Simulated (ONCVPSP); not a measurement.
# Ti: generating and testing an ONCV potential

Do these settings give a usable potential? It is generated, then checked for transferability, scattering, ghosts and hardness.

Method: ONCVPSP 4.0.1.1 (patched build), PBE, scalar-relativistic.

## Step 1: The design

The settings as typed:

| Item | Value |
| --- | --- |
| element | titanium (Ti, Z = 22) |
| type | optimised norm-conserving Vanderbilt (ONCV) |
| frozen core | [Ne] |
| valence charge | 12 |
| reference configuration | 3s2 3p6 3d2 4s2 |
| partial waves | 3s+4s: rc 1.80 bohr, ncon 5, nbas 9, qcut 7 1/bohr, 2 projectors; 3p: rc 1.05 bohr, ncon 3, nbas 7, qcut 7.6 1/bohr, 2 projectors, debl 1.9 Ha; 3d: rc 2.15 bohr, ncon 5, nbas 9, qcut 7.9 1/bohr, 1 projector |
| local potential | polynomial inside 1.05 bohr (lpopt 5, dvloc0 2 Ha) |
| core correction | polynomial model core, fcfact 0.45 |

An earlier all-electron run gives the scale for the radii.

All-electron outer shells of the reference configuration (PBE, scalar-relativistic, ld1.x):

```
shell  level (eV)  outermost node (bohr)  outermost maximum (bohr)
   2p     -444.26                      –                      0.22
   3s      -62.63                   0.40                      0.87
   3p      -38.86                   0.37                      0.90
   4s       -4.47                   1.24                      2.92
   3d       -4.26                      –                      0.98
   4p       -1.47                   1.39                      3.80
```

## Step 2: Generation

Ti.dat reads:

```
# ATOM AND REFERENCE CONFIGURATION
# atsym  z   nc   nv     iexc    psfile
  Ti 22.00    3    4        4      upf
#
#   n    l    f
    1    0    2.00
    2    0    2.00
    2    1    6.00
    3    0    2.00
    3    1    6.00
    3    2    2.00
    4    0    2.00
#
# PSEUDOPOTENTIAL AND OPTIMIZATION
# lmax
    2
#
#   l,   rc,      ep,       ncon, nbas, qcut
    0    1.80    0.00    5    9    7.00
    1    1.05    0.00    3    7    7.60
    2    2.15    0.00    5    9    7.90
#
# LOCAL POTENTIAL
# lloc, lpopt,  rc(5),   dvloc0
    4    5    1.05    2.00
#
# VANDERBILT-KLEINMAN-BYLANDER PROJECTORs
# l, nproj, debl
    0    2    2.90
    1    2    1.90
    2    1    1.90
#
# MODEL CORE CHARGE
# icmod, fcfact, rcfact
    1    0.45    0.00
#
# LOG DERIVATIVE ANALYSIS
# epsh1, epsh2, depsh
   -4.00    5.00    0.02
#
# OUTPUT GRID
# rlmax, drl
    6.00    0.01
#
# TEST CONFIGURATIONS
# ncnf
    4
# nvcnf
#   n    l    f
    4
    3    0    2.00
    3    1    6.00
    3    2    2.00
    4    0    1.00
#
    4
    3    0    2.00
    3    1    6.00
    3    2    2.00
    4    0    0.00
#
    4
    3    0    2.00
    3    1    6.00
    3    2    1.00
    4    0    0.00
#
    4
    3    0    2.00
    3    1    6.00
    3    2    3.00
    4    0    1.00
#
```

Launch:

```console
$ oncvpsp.x < Ti.dat > Ti.out
```

What the program wrote to Ti.out (without the consistency checks and plot data):

```text
ONCVPSP  (Optimized Norm-Conservinng Vanderbilt PSeudopotential)
scalar-relativistic version 4.0.1.1, modified

#   n    l    f        energy (Ha)
    1    0    2.00    -1.7892815E+02
    2    0    2.00    -1.9732061E+01
    2    1    6.00    -1.6326222E+01
    3    0    2.00    -2.3017400E+00
    3    1    6.00    -1.4281096E+00
    3    2    2.00    -1.5651097E-01
    4    0    2.00    -1.6415853E-01

Reference configufation results
  iterations    22
  all-electron total energy (Ha)   -8.53564434D+02

Begin loop to  construct optimized pseudo wave functions
and semi-local pseudopoentials for all angular momenta

Calculating optimized projector #   1

 for l=   0

    Fraction of norm inside rc  0.965115
    Optimizing pswf for qcut=   7.01 a_B^-1,  ecut=  24.57 Ha
    Residual kinetic energy error=  9.33D-06 Ha

    Energy error per electron        Cutoff
         Ha          eV             Ha
         0.01000     0.27211       10.31
         0.00100     0.02721       16.87
         0.00010     0.00272       20.88
         0.00001     0.00027       24.47

Calculating optimized projector #   2

 for l=   0

    Fraction of norm inside rc  0.059430
    Optimizing pswf for qcut=   7.01 a_B^-1,  ecut=  24.57 Ha
    Residual kinetic energy error=  5.48D-06 Ha

    Energy error per electron        Cutoff
         Ha          eV             Ha
         0.01000     0.27211        4.31
         0.00100     0.02721       13.87
         0.00010     0.00272       19.41
         0.00001     0.00027       23.54

   Wellstate for l =  1  n =  4
     eigenvalue =   0.4719
     asymptotic potential =   0.9719
     half-point radius =  2.9286

Calculating optimized projector #   1

 for l=   1

    Fraction of norm inside rc  0.524073
    Optimizing pswf for qcut=   7.60 a_B^-1,  ecut=  28.85 Ha
    Residual kinetic energy error=  2.95D-04 Ha

    Energy error per electron        Cutoff
         Ha          eV             Ha
         0.01000     0.27211       14.47
         0.00100     0.02721       18.78
         0.00010     0.00272       88.28
         0.00001     0.00027      197.40

Calculating optimized projector #   2

 for l=   1

    Fraction of norm inside rc  0.081039
    Optimizing pswf for qcut=   7.60 a_B^-1,  ecut=  28.85 Ha
    Residual kinetic energy error=  8.78D-05 Ha

    Energy error per electron        Cutoff
         Ha          eV             Ha
         0.01000     0.27211       12.73
         0.00100     0.02721       17.32
         0.00010     0.00272       24.85
         0.00001     0.00027      102.73

Calculating optimized projector #   1

 for l=   2

    Fraction of norm inside rc  0.778556
    Optimizing pswf for qcut=   7.90 a_B^-1,  ecut=  31.17 Ha
    Residual kinetic energy error=  1.91D-06 Ha

    Energy error per electron        Cutoff
         Ha          eV             Ha
         0.01000     0.27211       19.23
         0.00100     0.02721       23.42
         0.00010     0.00272       26.59
         0.00001     0.00027       29.43

Construct Vanderbilt / Kleinmman-Bylander projectors

B matrix Hermiticity error, ll=   0
   1   2    1.3292E-04

  Orthonormal projector coefficients  7.6953E+00  1.2197E+00

B matrix Hermiticity error, ll=   1
   1   2    1.9228E-04

  Orthonormal projector coefficients  3.7190E+00  7.9721E-01

Model core correction analysis
  based on d2Exc/dn_idn_j

d2excae - all-electron derivatives

   -4.188771D-02   -3.823466D-02   -2.429742D-02   -1.929583D-03
   -3.825497D-02   -3.615195D-02   -2.411282D-02   -1.930681D-03
   -2.450977D-02   -2.441848D-02   -1.981116D-02   -2.035667D-03
   -2.323723D-03   -2.609086D-03   -3.208376D-03   -8.837106D-04

d2excps - pseudofunction derivatives with no core correction

   -4.770435D-02   -3.956153D-02   -2.403895D-02   -2.534522D-03
   -3.958222D-02   -3.793804D-02   -2.549700D-02   -2.049060D-03
   -2.425081D-02   -2.580252D-02   -2.167261D-02   -1.819686D-03
   -2.929182D-03   -2.727485D-03   -2.992539D-03   -9.172898D-04

rms 2nd derivative error    1.746977E-03

Polynomial model core charge

d2excps - pseudofunction derivatives with core correction

   -3.826676D-02   -3.666484D-02   -2.379740D-02   -1.782280D-03
   -3.668470D-02   -3.662513D-02   -2.553544D-02   -1.807248D-03
   -2.400925D-02   -2.584093D-02   -2.192363D-02   -1.781234D-03
   -2.176334D-03   -2.485645D-03   -2.954088D-03   -8.586863D-04

rms 2nd derivative error    1.310522E-03

Pseudoatom total energy  -58.093840

Diagnostic tests using Vanderbilt-Kleinman-Bylander pseudopotentials
  1 or more projectors used as specified by nproj input data

   l    rcore       rmatch      e in        delta e   norm test  slope test

   0   1.8044255   1.8592118  -2.3017400   0.0000017   1.0001163   1.0001044
   0   1.8044255   1.8592118  -0.1641585   0.0000016   1.0000207   1.0000163

   1   1.0532239   1.0852020  -1.4281096   0.0000573   1.0001107   1.0002842
   1   1.0532239   1.0852020   0.4718904   0.0001369   1.0002933   1.0002933

   2   2.1591280   2.2246838  -0.1565110  -0.0000003   0.9999994   1.0000030

 Testing for bound ghosts
   n   l    E NL Schr. Eq   E Basis Diag.   E Cutoff

   1   0       -2.301738       -2.301737    107.77
   2   0       -0.164157       -0.111959    107.77

   2   1       -1.428052       -1.422542    199.68

   3   2       -0.156511       -0.155292     73.93

 Testing for highly-localized positive-energy ghosts
       l    <radius>/rc     E Basis Diag.   E Cutoff

Test configuration 0

   n   l     f        eae           eps        diff
   1   0  2.0000 -178.92814636
   2   0  2.0000  -19.73206107
   2   1  6.0000  -16.32622220
   3   0  2.0000   -2.30174004   -2.30173833    1.71D-06
   3   1  6.0000   -1.42810959   -1.42805232    5.73D-05
   3   2  2.0000   -0.15651097   -0.15651131   -3.39D-07
   4   0  2.0000   -0.16415853   -0.16415691    1.62D-06

    Total energies and differences
      AE_ref= -8.53564434D+02  AE_tst= -8.53564434D+02  dif=  0.00D+00
      PS_ref= -5.80938403D+01  PS_tst= -5.80938403D+01  dif= -5.40D-13
      PSP excitation error=  5.40D-13

Test configuration 1

   n   l     f        eae           eps        diff
   1   0  2.0000 -179.19977875
   2   0  2.0000  -19.99822907
   2   1  6.0000  -16.59286259
   3   0  2.0000   -2.56945398   -2.57065521   -1.20D-03
   3   1  6.0000   -1.69605428   -1.69670621   -6.52D-04
   3   2  2.0000   -0.41776036   -0.41827411   -5.14D-04
   4   0  1.0000   -0.38038938   -0.38037902    1.04D-05

    Total energies and differences
      AE_ref= -8.53564434D+02  AE_tst= -8.53294436D+02  dif=  2.70D-01
      PS_ref= -5.80938403D+01  PS_tst= -5.78238337D+01  dif=  2.70D-01
      PSP excitation error= -8.36D-06

Test configuration 2

   n   l     f        eae           eps        diff
   1   0  2.0000 -179.52514372
   2   0  2.0000  -20.31618171
   2   1  6.0000  -16.91144416
   3   0  2.0000   -2.88664728   -2.88997794   -3.33D-03
   3   1  6.0000   -2.01257144   -2.01454095   -1.97D-03
   3   2  2.0000   -0.72322626   -0.72462042   -1.39D-03

    Total energies and differences
      AE_ref= -8.53564434D+02  AE_tst= -8.52795674D+02  dif=  7.69D-01
      PS_ref= -5.80938403D+01  PS_tst= -5.73249957D+01  dif=  7.69D-01
      PSP excitation error= -8.48D-05

Test configuration 3

   n   l     f        eae           eps        diff
   1   0  2.0000 -180.15988853
   2   0  2.0000  -20.98142276
   2   1  6.0000  -17.57409133
   3   0  2.0000   -3.49278910   -3.48932582    3.46D-03
   3   1  6.0000   -2.60632768   -2.60190190    4.43D-03
   3   2  1.0000   -1.27486526   -1.26528964    9.58D-03

    Total energies and differences
      AE_ref= -8.53564434D+02  AE_tst= -8.51805360D+02  dif=  1.76D+00
      PS_ref= -5.80938403D+01  PS_tst= -5.63373526D+01  dif=  1.76D+00
      PSP excitation error=  2.59D-03

Test configuration 4

   n   l     f        eae           eps        diff
   1   0  2.0000 -178.81123721
   2   0  2.0000  -19.59394551
   2   1  6.0000  -16.19007601
   3   0  2.0000   -2.18005962   -2.18082341   -7.64D-04
   3   1  6.0000   -1.31213253   -1.31173459    3.98D-04
   3   2  3.0000   -0.07038943   -0.07056014   -1.71D-04
   4   0  1.0000   -0.13704867   -0.13645070    5.98D-04

    Total energies and differences
      AE_ref= -8.53564434D+02  AE_tst= -8.53523807D+02  dif=  4.06D-02
      PS_ref= -5.80938403D+01  PS_tst= -5.80537968D+01  dif=  4.00D-02
      PSP excitation error=  5.83D-04
```

It took 5 s on 1 thread of Neoverse-N1, shared host.

Partial waves on a coarse radial grid (AE all-electron, PS pseudo):

```
r (bohr)    3s AE   3s PS
   0.108  -0.1318  0.1786
   0.215  -0.5798  0.3528
   0.322  -0.3470  0.5203
   0.430   0.1375  0.6767
   0.538   0.5842  0.8125
   0.645   0.8925  0.9181
   0.752   1.0591  0.9871
   0.860   1.1121  1.0158
   0.968   1.0846  1.0038
   1.075   1.0090  0.9562
   1.182   0.9086  0.8810
   1.290   0.7980  0.7870
   1.398   0.6885  0.6854
   1.505   0.5869  0.5864
   1.612   0.4951  0.4950
   1.720   0.4135  0.4135
   1.828   0.3431  0.3431
   1.935   0.2836  0.2836
   2.042   0.2334  0.2334
   2.150   0.1911  0.1910
   2.258   0.1559  0.1559
   2.365   0.1272  0.1272
   2.472   0.1035  0.1035
   2.580   0.0839  0.0839
   2.688   0.0680  0.0680
   2.795   0.0551  0.0551
```

Densities times 4π (e/bohr³); a dash where the program caps the true core:

```
r (bohr)  pseudo valence  true core  model core
   0.108           6.744          –       176.6
   0.322           11.52          –       104.6
   0.538           15.78      15.93       15.86
   0.752           15.01      1.081       1.081
   0.968           10.44    0.06882     0.06882
   1.182           5.682   0.004499    0.004499
   1.398           2.744  0.0002919   0.0002919
   1.612           1.324  1.978e-05   1.978e-05
   1.828          0.6858  1.366e-06   1.366e-06
   2.042          0.4008      1e-07       1e-07
   2.258          0.2622          0           0
   2.472          0.1891          0           0
   2.688          0.1442          0           0
```

## Step 3: Transferability, from the output's test configurations

Energies count from the reference configuration 3s2 3p6 3d2 4s2; the error is all-electron less pseudo.

| valence configuration | charge | ΔE all-electron (eV) | error AE − PS (meV) |
| --- | --- | --- | --- |
| 3s2 3p6 3d2 4s1 | +1 | 7.347 | -0.2 |
| 3s2 3p6 3d2 4s0 | +2 | 20.919 | -2.3 |
| 3s2 3p6 3d1 4s0 | +3 | 47.867 | +70 |
| 3s2 3p6 3d3 4s1 | 0 | 1.106 | +16 |

## Step 4: Logarithmic derivatives

Taken from the files of the generation run. The phase is arctan(r·R′/R) of the radial function R, unwrapped, with energies in Ha. A pole is an energy at which the radial function vanishes at the test radius. The pseudo phase is shifted by a multiple of π to meet the all-electron one at the reference energy. Levels narrower than the energy grid can be missing from the poles. The last column is the largest difference on the grid between −0.5 and +0.5 Ha.

```tsv
channel	radius (bohr)	reference (Ha)	poles AE	poles PS	window around the reference with phases within 0.05 rad (Ha)	largest difference near zero (rad)
s	1.83	-0.16	-2.07, 4.59	-2.07, 4.48	the whole range	0.000
p	1.07	-1.43	2.90	2.90	the whole range	0.000
d	2.19	-0.16	0.12, 3.55	0.13, 4.39	below 0.7	0.013
```

Phases (rad) along the scan:

```
E (Ha)    d AE    d PS    p AE    p PS
 -3.98   1.378   1.378   0.477   0.477
 -3.50   1.362   1.362   0.213   0.213
 -3.02   1.342   1.342  -0.117  -0.117
 -2.54   1.316   1.316  -0.457  -0.457
 -2.06   1.278   1.279  -0.743  -0.743
 -1.58   1.219   1.220  -0.955  -0.955
 -1.10   1.101   1.104  -1.107  -1.107
 -0.62   0.702   0.711  -1.218  -1.218
 -0.14  -1.176  -1.176  -1.302  -1.302
  0.34  -1.737  -1.724  -1.367  -1.367
  0.82  -2.122  -2.045  -1.419  -1.419
  1.30  -3.235  -2.809  -1.462  -1.462
  1.78  -4.213  -3.972  -1.500  -1.500
  2.26  -4.481  -4.367  -1.532  -1.532
  2.74  -4.599  -4.518  -1.562  -1.562
  3.22  -4.672  -4.600  -1.589  -1.589
  3.70  -4.730  -4.654  -1.615  -1.615
  4.18  -4.787  -4.696  -1.640  -1.641
  4.66  -4.861  -4.732  -1.666  -1.667
```

## Step 5: Plane-wave cutoff and ghosts

From the same output: the cutoffs (Ha) at which the residual kinetic energy of the hardest occupied pseudo-wave falls to 1 and 0.1 mHa per electron are 23 Ha and 88 Ha.

The program's own ghost test: no bound ghost flagged; no localised positive-energy state flagged.

Cutoff (Ha) at which the first wave of each channel reaches a given error (Ha per electron):

```
  error     s      p     d
1.0e-02  10.3   14.5  19.2
3.2e-03  14.3   16.6  21.5
1.0e-03  16.9   18.8  23.4
3.2e-04  19.0   27.1  25.2
1.0e-04  20.9   88.3  26.6
3.2e-05  22.7  143.9  28.1
1.0e-05  24.5  197.4  29.4
```

## Step 6: Results

| quantity | value |
| --- | --- |
| cutoffs for 1 and 0.1 mHa per electron, occupied waves | 23 Ha and 88 Ha |
| bound ghosts | none found |
| GHOST(+) flags | none at low energy |
| largest test error (AE − PS) | +70 meV, for 3s2 3p6 3d1 4s0 |
| largest phase difference near zero energy, channels read | 0.013 rad |
| rms error of d²Exc/dn², without and with the model core | 1.75 and 1.31 mHa |

**Reading.** By total energies transferability is fair: the largest error is 70 meV on 47.9 eV, for 3s2 3p6 3d1 4s0. That test lies far up in energy; among those under 40 eV, nearer to bonding, the largest error is 16 meV. The potential is of middling hardness: the looser tolerance needs 23 Ha. The tighter tolerance needs 88 Ha, and converged work needs a cutoff nearer that. At the looser tolerance the 3d wave is the slowest; 3p needs 19 Ha. It is free of bound ghosts as far as tested. Near zero energy the phases of the channels with partial waves agree within 0.013 rad. All of this concerns the isolated atom, not yet a solid.
